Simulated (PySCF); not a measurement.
# SnH4 (SMILES [SnH4]) at B2PLYP/def2-SVPD (core potential)

Aim: the vertical singlet–triplet gap of SnH4 at B2PLYP/def2-SVPD (core potential), from 2 runs. Input form: a Python script.

The calculation is run with PySCF 2.14.0.

6 further runs of the same task are left out: 6 set aside as unsound or not needed.

### 1 The structure to begin with

SnH4: 5 atoms, total charge 0, spin state singlet. As SMILES, `[SnH4]`. Geometry: relaxed at PBE0-D4/def2-TZVP.

Bond lengths: Sn1–H2 1.704 Å, Sn1–H3 1.704 Å, Sn1–H4 1.704 Å, Sn1–H5 1.704 Å. Angles: H2–Sn1–H3 109.5°, H2–Sn1–H4 109.5°, H2–Sn1–H5 109.5°, H3–Sn1–H4 109.5°, H3–Sn1–H5 109.5°, H4–Sn1–H5 109.5°.

### 2 The energy at B2PLYP/def2-SVPD (core potential)

File run.py:

```python
from pyscf import gto, dft, mp

mol = gto.M(
    atom=[
    ('Sn', (0.000030, 0.000010, 0.000040)),
    ('H', (0.823920, -0.853480, 1.222940)),
    ('H', (-1.563610, 0.403420, 0.543140)),
    ('H', (-0.116810, -0.974610, -1.392490)),
    ('H', (0.856470, 1.424640, -0.373640)),
],
    basis='def2-svpd',
    ecp={'Sn': 'def2-svp'},
    max_memory=1860,
    charge=0,
    verbose=3,
)

ks = dft.RKS(mol, xc='0.53*HF + 0.47*B88, 0.73*LYP')
ks.grids.level = 5
ks.conv_tol = 1e-10
ks.kernel()
if not ks.converged:
    ks = ks.newton().run(ks.mo_coeff, ks.mo_occ)

pt = mp.MP2(ks, frozen=4).run()
etot = ks.e_tot + 0.27 * pt.e_corr
print('PT2 part  %.8f' % (0.27 * pt.e_corr))
print('E = %.10f Eh' % etot)
```

Command:

```bash
OMP_NUM_THREADS=1 python run.py
```

The program printed:

```text
converged SCF energy = -216.323446878347
E(RMP2) = -216.498418745467  E_corr = -0.174971867120185
E(SCS-RMP2) = -216.50744533775  E_corr = -0.183998459403617
PT2 part  -0.04724240
E = -216.3706892825 Eh
```

Run time: 5.1 s. Hardware: 1 thread of Arm Neoverse V2, shared host; peak memory 0.32 GiB.

### 3 The triplet at the same level

File job.py:

```python
from pyscf import gto, dft, mp

mol = gto.Mole()
mol.atom = [
    ('Sn', (0.000030, 0.000010, 0.000040)),
    ('H', (0.823920, -0.853480, 1.222940)),
    ('H', (-1.563610, 0.403420, 0.543140)),
    ('H', (-0.116810, -0.974610, -1.392490)),
    ('H', (0.856470, 1.424640, -0.373640)),
]
mol.basis = 'def2-svpd'
mol.verbose = 3
mol.ecp = {'Sn': 'def2-svp'}
mol.spin = 2
mol.max_memory = 1860
mol.build()

myscf = dft.UKS(mol)
myscf.xc = '0.53*HF + 0.47*B88, 0.73*LYP'
myscf.grids.level = 5
myscf.conv_tol = 1e-10
myscf.kernel()
if not myscf.converged:
    myscf = myscf.newton().run(myscf.mo_coeff, myscf.mo_occ)

pt = mp.MP2(myscf, frozen=4).run()
e_final = myscf.e_tot + 0.27 * pt.e_corr
print('PT2 part  %.8f' % (0.27 * pt.e_corr))
print('E(%s) = %.9f' % ('B2PLYP', e_final))
```

Command:

```bash
OMP_NUM_THREADS=1 python job.py
```

The program printed:

```text
WARN: HOMO -0.472616848193451 >= LUMO -0.911865069250179

WARN: HOMO 0.0216578521600237 >= LUMO -0.109323246415181

WARN: HOMO -0.0864453542101318 >= LUMO -0.254260986085068

WARN: HOMO -0.102860605120967 >= LUMO -0.257840307322296

WARN: HOMO -0.10249586621068 >= LUMO -0.255459304002899

WARN: HOMO -0.102791846096055 >= LUMO -0.253850763204946

WARN: HOMO -0.102789264569459 >= LUMO -0.25410785864478

WARN: HOMO -0.103276662158929 >= LUMO -0.25319950437825

WARN: HOMO -0.102916210851486 >= LUMO -0.253323875218567

WARN: HOMO -0.102375174913005 >= LUMO -0.253919744724102

WARN: HOMO -0.10244030416164 >= LUMO -0.253730132619145

WARN: HOMO -0.102477192616189 >= LUMO -0.253599228025347

WARN: HOMO -0.102453059671737 >= LUMO -0.253621149256996

WARN: HOMO -0.102458197687013 >= LUMO -0.253651731691809

WARN: HOMO -0.102456999548827 >= LUMO -0.253652569766806

WARN: HOMO -0.102450732248916 >= LUMO -0.253653459120241

WARN: HOMO -0.102452225074366 >= LUMO -0.253665250081942

WARN: HOMO -0.102453073166563 >= LUMO -0.253673653575696

WARN: HOMO -0.102453336060191 >= LUMO -0.25367838513064

WARN: HOMO -0.10245276894277 >= LUMO -0.253674742254688

WARN: HOMO -0.102453178924217 >= LUMO -0.253674931428129

WARN: HOMO -0.102452822566857 >= LUMO -0.25367512922127

WARN: HOMO -0.102452968373928 >= LUMO -0.253676065982708

WARN: HOMO -0.102453062034034 >= LUMO -0.253676442456939

WARN: HOMO -0.102453023641444 >= LUMO -0.25367615069722

WARN: HOMO -0.102452993587614 >= LUMO -0.253675999038969

converged SCF energy = -216.038998187208  <S^2> = 2.0406071  2S+1 = 3.0269503
E(UMP2) = -216.234596883193  E_corr = -0.195598695985131
E(SCS-UMP2) = -216.239799498913  E_corr = -0.200801311705244
PT2 part  -0.05281165
E(B2PLYP) = -216.091809835
```

It took 20 s on 1 thread of Arm Neoverse V2, shared host; peak memory 0.33 GiB.

### 4 Summary of results

At B2PLYP/def2-SVPD (core potential), 4 core orbitals frozen:

| quantity | value |
| --- | --- |
| singlet: total energy | -216.37069 Eh |
| singlet: dipole moment (SCF part) | 0.00 D |
| singlet: HOMO energy (SCF part's orbitals) | -10.27 eV |
| singlet: LUMO energy (SCF part's orbitals) | 0.61 eV |
| singlet: HOMO–LUMO gap (SCF part's orbitals) | 10.88 eV |
| triplet: total energy | -216.09181 Eh |
| triplet: dipole moment (SCF part) | 0.00 D |
| triplet: HOMO energy (SCF part's orbitals) (highest over α and β) | -2.79 eV |
| triplet: ⟨S²⟩ | 2.041 |
| vertical energy of the triplet above the singlet | 7.589 eV |

**Reading.** At this shape the triplet lies 7.59 eV (175 kcal/mol) above the singlet.
